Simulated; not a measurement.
# CH4FSn radical: an energy map over two coordinates

A grid of calculations on CH₄FSn, SMILES [CH3][SnH][F], spin multiplicity 2, to see where the energy is lowest and how it rises around there.

Method: UKS PBE0-D4/def2-TZVP; program: unnamed code.

**1. The starting structure**

SMILES `[CH3][SnH][F]`, 7 atoms, charge 0, spin multiplicity 2.

Atoms are counted from 1 here; the program's logs count them from 0.

Bond lengths: C1–Sn2 2.199 Å, C1–H4 1.105 Å, C1–H5 1.107 Å, C1–H6 1.108 Å, Sn2–F3 1.978 Å, Sn2–H7 1.771 Å. Angles: Sn2–C1–H4 109.7°, Sn2–C1–H5 109.3°, Sn2–C1–H6 106.9°, H4–C1–H5 110.3°, H4–C1–H6 110.3°, H5–C1–H6 110.4°, C1–Sn2–F3 103.3°, C1–Sn2–H7 110.8°, F3–Sn2–H7 102.7°.

As a file:

```
C    -0.6112    0.5855   -0.5040
Sn    0.4931   -0.4000    1.1226
F     2.3719   -0.3199    0.5089
H    -0.3034    1.6446   -0.5749
H    -1.6973    0.5140   -0.3038
H    -0.3546    0.0479   -1.4386
H     0.1629   -2.1401    1.1442
```

This geometry comes from a loose relaxation at PBE in a small basis, which is not shown.

**2. Relaxing the molecule**

File input.yaml:

```yaml
crystal:
  periodic: [false, false, false]
  atoms:
    - { symbol: C, position_ang: [-0.61122, 0.585513, -0.503951] }
    - { symbol: Sn, position_ang: [0.493052, -0.399983, 1.122559] }
    - { symbol: F, position_ang: [2.371895, -0.319906, 0.508925] }
    - { symbol: H, position_ang: [-0.303423, 1.644604, -0.574939] }
    - { symbol: H, position_ang: [-1.697315, 0.51404, -0.303834] }
    - { symbol: H, position_ang: [-0.354633, 0.047927, -1.438611] }
    - { symbol: H, position_ang: [0.162945, -2.140096, 1.144152] }
magnetization:
  spin_polarized: true
  initial_magnetization: 1
basis:
  gaussian: { orbitals: def2-TZVP }
hamiltonian:
  xc: pbe0
  dispersion: d4
output:
  forces: true
relax:
  f_tol: 0.003
  max_steps: 120
```

The run is started by

```sh
$ dft run input.yaml --threads 1 --pin off --max-ram 2560MiB --backend cpu --events-out ev --progress --plain --runs-dir out
```

What it wrote:

```text
Warning: RAYON_NUM_THREADS=1 ignored (pool sized by the plan → 1); use --threads N
The last accepted step is kept in <dir> (removed where the run ends without a failure and the disk answers)
Engine: dft, x86_64-unknown-linux-gnu
Functional definition: PBE0
  parameter a = 0.25
  parameter kappa = 0.804
  parameter beta = 0.06672455060314922
  exchange = (1 - a)*pbe_x(kappa = kappa, mu = beta*pi^2/3) + a*exact_x
  correlation = pbe_c(beta = beta)
973 factors; their error is unknown
mean field evaluation 1: about -9639.9005 eV, gradient 4.5e1 eV
mean field evaluation 2: about -9622.5598 eV, gradient 7.9e1 eV
mean field evaluation 4: about -9648.0672 eV, gradient 5.8e0 eV
mean field evaluation 8: about -9648.2113 eV, gradient 7.8e-2 eV
mean field evaluation 16: about -9648.2944 eV, gradient 2.2e-4 eV
mean field -9648.29440878 eV, -354.5682796739 hartree, gradient 4.6e-5 eV, S^2 0.752896; 0 other end points of the search recorded, 0 dependent functions left out
the calculation of the forces begins
reference -9648.29444297 eV, -354.5682809302 hartree; 21, 20 occupied and 115, 116 virtual orbitals, 973 factors
relax step   1: F+E_penalty+E_count = -9648.38496425 eV  Δ(F+E_penalty+E_count) = +0.000e0 eV  max|allowed force component| = 7.338e-1 eV/Å  Δτ_max = 0.0000 Å  (32 SCF iters, accepted)
these checks for a lower state are left out or cut short: starts, cluster_reference, orbital_swaps, neighbouring_geometries, increment
973 factors; their error is unknown
mean field -9648.33804743 eV, -354.5698833645 hartree, gradient 1.9e-5 eV, S^2 0.752327; 0 other end points of the search recorded, 0 dependent functions left out
the calculation of the forces begins
reference -9648.33808187 eV, -354.5698846305 hartree; 21, 20 occupied and 115, 116 virtual orbitals, 973 factors
relax step   2: F+E_penalty+E_count = -9648.42936572 eV  Δ(F+E_penalty+E_count) = -4.440e-2 eV  max|allowed force component| = 2.377e-1 eV/Å  Δτ_max = 0.0775 Å  (36 SCF iters, accepted)
these checks for a lower state are left out or cut short: starts, cluster_reference, orbital_swaps, neighbouring_geometries, increment
973 factors; their error is unknown
mean field evaluation 32: about -9648.3437 eV, gradient 1.5e-3 eV
mean field -9648.34374171 eV, -354.5700926256 hartree, gradient 1.7e-5 eV, S^2 0.752394; 0 other end points of the search recorded, 0 dependent functions left out
the calculation of the forces begins
reference -9648.34377604 eV, -354.5700938871 hartree; 21, 20 occupied and 115, 116 virtual orbitals, 973 factors
relax step   3: F+E_penalty+E_count = -9648.43500870 eV  Δ(F+E_penalty+E_count) = -5.643e-3 eV  max|allowed force component| = 4.773e-2 eV/Å  Δτ_max = 0.0240 Å  (36 SCF iters, accepted)
these checks for a lower state are left out or cut short: starts, cluster_reference, orbital_swaps, neighbouring_geometries, increment
973 factors; their error is unknown
mean field -9648.34438691 eV, -354.5701163360 hartree, gradient 1.6e-5 eV, S^2 0.752427; 0 other end points of the search recorded, 0 dependent functions left out
the calculation of the forces begins
reference -9648.34442127 eV, -354.5701175991 hartree; 21, 20 occupied and 115, 116 virtual orbitals, 973 factors
relax step   4: F+E_penalty+E_count = -9648.43560304 eV  Δ(F+E_penalty+E_count) = -5.943e-4 eV  max|allowed force component| = 1.703e-2 eV/Å  Δτ_max = 0.0140 Å  (35 SCF iters, accepted)
these checks for a lower state are left out or cut short: starts, cluster_reference, orbital_swaps, neighbouring_geometries, increment
973 factors; their error is unknown
mean field -9648.34441746 eV, -354.5701174590 hartree, gradient 9.2e-6 eV, S^2 0.752421; 0 other end points of the search recorded, 0 dependent functions left out
the calculation of the forces begins
reference -9648.34445182 eV, -354.5701187217 hartree; 21, 20 occupied and 115, 116 virtual orbitals, 973 factors
relax step   5: F+E_penalty+E_count = -9648.43565753 eV  Δ(F+E_penalty+E_count) = -5.450e-5 eV  max|allowed force component| = 8.619e-3 eV/Å  Δτ_max = 0.0028 Å  (28 SCF iters, accepted)
these checks for a lower state are left out or cut short: starts, cluster_reference, orbital_swaps, neighbouring_geometries, increment
973 factors; their error is unknown
mean field -9648.34446319 eV, -354.5701191394 hartree, gradient 1.6e-5 eV, S^2 0.752423; 0 other end points of the search recorded, 0 dependent functions left out
the calculation of the forces begins
reference -9648.34449755 eV, -354.5701204022 hartree; 21, 20 occupied and 115, 116 virtual orbitals, 973 factors
relax step   6: F+E_penalty+E_count = -9648.43571434 eV  Δ(F+E_penalty+E_count) = -5.680e-5 eV  max|allowed force component| = 3.883e-3 eV/Å  Δτ_max = 0.0118 Å  (36 SCF iters, accepted)
these checks for a lower state are left out or cut short: starts, cluster_reference, orbital_swaps, neighbouring_geometries, increment
973 factors; their error is unknown
mean field -9648.34451780 eV, -354.5701211463 hartree, gradient 1.7e-5 eV, S^2 0.752431; 0 other end points of the search recorded, 0 dependent functions left out
the calculation of the forces begins
reference -9648.34455218 eV, -354.5701224097 hartree; 21, 20 occupied and 115, 116 virtual orbitals, 973 factors
relax step   7: F+E_penalty+E_count = -9648.43577207 eV  Δ(F+E_penalty+E_count) = -5.773e-5 eV  max|allowed force component| = 9.810e-3 eV/Å  Δτ_max = 0.0267 Å  (34 SCF iters, accepted)
these checks for a lower state are left out or cut short: starts, cluster_reference, orbital_swaps, neighbouring_geometries, increment
973 factors; their error is unknown
mean field evaluation 64: about -9648.3444 eV, gradient 2.1e-1 eV
mean field -9648.34453437 eV, -354.5701217553 hartree, gradient 1.5e-5 eV, S^2 0.752428; 0 other end points of the search recorded, 0 dependent functions left out
the calculation of the forces begins
reference -9648.34456875 eV, -354.5701230189 hartree; 21, 20 occupied and 115, 116 virtual orbitals, 973 factors
relax step   8: F+E_penalty+E_count = -9648.43578861 eV  Δ(F+E_penalty+E_count) = -1.655e-5 eV  max|allowed force component| = 7.667e-3 eV/Å  Δτ_max = 0.0049 Å  (36 SCF iters, accepted)
these checks for a lower state are left out or cut short: starts, cluster_reference, orbital_swaps, neighbouring_geometries, increment
973 factors; their error is unknown
mean field -9648.34456284 eV, -354.5701228014 hartree, gradient 1.5e-5 eV, S^2 0.752425; 0 other end points of the search recorded, 0 dependent functions left out
the calculation of the forces begins
reference -9648.34459723 eV, -354.5701240655 hartree; 21, 20 occupied and 115, 116 virtual orbitals, 973 factors
relax step   9: F+E_penalty+E_count = -9648.43580557 eV  Δ(F+E_penalty+E_count) = -1.695e-5 eV  max|allowed force component| = 3.742e-3 eV/Å  Δτ_max = 0.0104 Å  (36 SCF iters, accepted)
these checks for a lower state are left out or cut short: starts, cluster_reference, orbital_swaps, neighbouring_geometries, increment
973 factors; their error is unknown
mean field -9648.34455930 eV, -354.5701226716 hartree, gradient 9.3e-6 eV, S^2 0.752426; 0 other end points of the search recorded, 0 dependent functions left out
the calculation of the forces begins
reference -9648.34459370 eV, -354.5701239357 hartree; 21, 20 occupied and 115, 116 virtual orbitals, 973 factors
relax step  10: F+E_penalty+E_count = -9648.43580681 eV  Δ(F+E_penalty+E_count) = -1.247e-6 eV  max|allowed force component| = 1.822e-3 eV/Å  Δτ_max = 0.0020 Å  (26 SCF iters, accepted)
973 factors; their error is unknown
mean field evaluation 96: about -9648.3446 eV, gradient 1.7e-3 eV
mean field -9648.34455930 eV, -354.5701226716 hartree, gradient 1.2e-5 eV, S^2 0.752426; 1 other end points of the search recorded, 0 dependent functions left out
the calculation of the forces begins
reference -9648.34459370 eV, -354.5701239357 hartree; 21, 20 occupied and 115, 116 virtual orbitals, 973 factors
Total energy: -9648.43584121 eV, -354.5734772199 hartree
Atom 0 at    -0.594855     0.579958    -0.492799 Å, force     0.001058     0.001822     0.000009 eV/Å
Atom 1 at     0.484658    -0.394370     1.095465 Å, force    -0.001581     0.000018    -0.001316 eV/Å
Atom 2 at     2.308682    -0.355626     0.437806 Å, force     0.000193    -0.000129    -0.000063 eV/Å
Atom 3 at    -0.337699     1.637182    -0.521217 Å, force     0.000036    -0.000828     0.000464 eV/Å
Atom 4 at    -1.667423     0.460871    -0.340457 Å, force    -0.000196    -0.000534     0.000246 eV/Å
Atom 5 at    -0.290980     0.099867    -1.424692 Å, force    -0.000067    -0.000487     0.000230 eV/Å
Atom 6 at     0.158917    -2.095783     1.200196 Å, force     0.000558     0.000138     0.000431 eV/Å
Dipole moment:    -0.614044     0.115897     0.084271 e Å
```

Run time: 34 s. Hardware: 1 thread of AMD EPYC 9R45 (Zen 5), shared host; peak memory 0.31 GiB.

Relaxation path:

| step | energy from step 1 (eV) | largest force component (eV/Å) |
| --- | --- | --- |
| 1 | 0.0000 | 0.7338 |
| 2 | -0.0444 | 0.2377 |
| 3 | -0.0500 | 0.0477 |
| 4 | -0.0506 | 0.0170 |
| 5 | -0.0507 | 0.0086 |
| 6 | -0.0507 | 0.0039 |
| 7 | -0.0508 | 0.0098 |
| 8 | -0.0508 | 0.0077 |
| 9 | -0.0508 | 0.0037 |
| 10 | -0.0508 | 0.0018 |

Close pairs (by a distance rule), those that changed most:

| bond | before (Å) | after (Å) | change (Å) |
| --- | --- | --- | --- |
| C1–Sn2 | 2.199 | 2.153 | -0.046 |
| Sn2–F3 | 1.978 | 1.939 | -0.039 |
| Sn2–H7 | 1.771 | 1.735 | -0.036 |
| C1–H6 | 1.108 | 1.091 | -0.017 |
| C1–H5 | 1.107 | 1.090 | -0.017 |
| C1–H4 | 1.105 | 1.088 | -0.017 |

**3. The grid**

First coordinate, umbrella angle at Sn2 (between each of its bonds and their common axis; 90 is planar): 13 values from 55.3 to 124.7 °. Second coordinate, change of the bonds Sn2–C1, Sn2–F3, Sn2–H7, all alike: 13 values from −0.214 to 0.330 Å.

Nothing else is relaxed (all other coordinates rigid). Energies count from the relaxed molecule at the same level. Points are written as (first, second).

Below, 3 of the grid's runs; all are launched alike.

**4. The run at (113.1°, 0.013 Å)**

File input.yaml:

```yaml
crystal:
  periodic: [false, false, false]
  atoms:
    - { symbol: C, position_ang: [-0.595975, 0.57419, -0.513115] }
    - { symbol: Sn, position_ang: [0.484658, -0.39437, 1.095465] }
    - { symbol: F, position_ang: [2.316614, -0.363119, 0.421199] }
    - { symbol: H, position_ang: [-0.340343, 1.631622, -0.546988] }
    - { symbol: H, position_ang: [-1.669005, 0.454353, -0.364666] }
    - { symbol: H, position_ang: [-0.287327, 0.088808, -1.440688] }
    - { symbol: H, position_ang: [0.159049, -2.10978, 1.187784] }
magnetization:
  spin_polarized: true
  initial_magnetization: 1
basis:
  gaussian: { orbitals: def2-TZVP }
hamiltonian:
  xc: pbe0
  dispersion: d4
output:
  forces: true
```

The run is started by

```sh
$ dft run input.yaml --threads 1 --pin off --max-ram 2560MiB --backend cpu --events-out ev --progress --plain --runs-dir out
```

What it wrote:

```text
Warning: RAYON_NUM_THREADS=1 ignored (pool sized by the plan → 1); use --threads N
Engine: dft, x86_64-unknown-linux-gnu
Functional definition: PBE0
  parameter a = 0.25
  parameter kappa = 0.804
  parameter beta = 0.06672455060314922
  exchange = (1 - a)*pbe_x(kappa = kappa, mu = beta*pi^2/3) + a*exact_x
  correlation = pbe_c(beta = beta)
973 factors; their error is unknown
mean field evaluation 1: about -9639.8751 eV, gradient 4.5e1 eV
mean field evaluation 2: about -9624.1634 eV, gradient 7.7e1 eV
mean field evaluation 4: about -9648.1274 eV, gradient 5.6e0 eV
mean field evaluation 8: about -9648.2576 eV, gradient 7.0e-2 eV
mean field evaluation 16: about -9648.3405 eV, gradient 2.0e-4 eV
mean field -9648.34050824 eV, -354.5699737978 hartree, gradient 7.3e-5 eV, S^2 0.752593; 0 other end points of the search recorded, 0 dependent functions left out
the calculation of the forces begins
reference -9648.34054244 eV, -354.5699750546 hartree; 21, 20 occupied and 115, 116 virtual orbitals, 973 factors
Total energy: -9648.43165464 eV, -354.5733233662 hartree
Atom 0 at    -0.595975     0.574190    -0.513115 Å, force     0.046721    -0.031693     0.094153 eV/Å
Atom 1 at     0.484658    -0.394370     1.095465 Å, force     0.151961    -0.096162    -0.252382 eV/Å
Atom 2 at     2.316614    -0.363119     0.421199 Å, force    -0.244208     0.003592     0.106127 eV/Å
Atom 3 at    -0.340343     1.631622    -0.546988 Å, force     0.005589    -0.001849     0.008985 eV/Å
Atom 4 at    -1.669005     0.454353    -0.364666 Å, force     0.001384    -0.005519     0.011770 eV/Å
Atom 5 at    -0.287327     0.088808    -1.440688 Å, force     0.015234    -0.013666     0.017645 eV/Å
Atom 6 at     0.159049    -2.109780     1.187784 Å, force     0.023319     0.145297     0.013702 eV/Å
Dipole moment:    -0.624706     0.123548     0.099730 e Å
```

Run time: 3 s. Hardware: 1 thread of AMD EPYC 9R45 (Zen 5), shared host; peak memory 0.31 GiB.

On the map this point reads 0.10 kcal/mol.

(Part 1 of 2 ends here.)
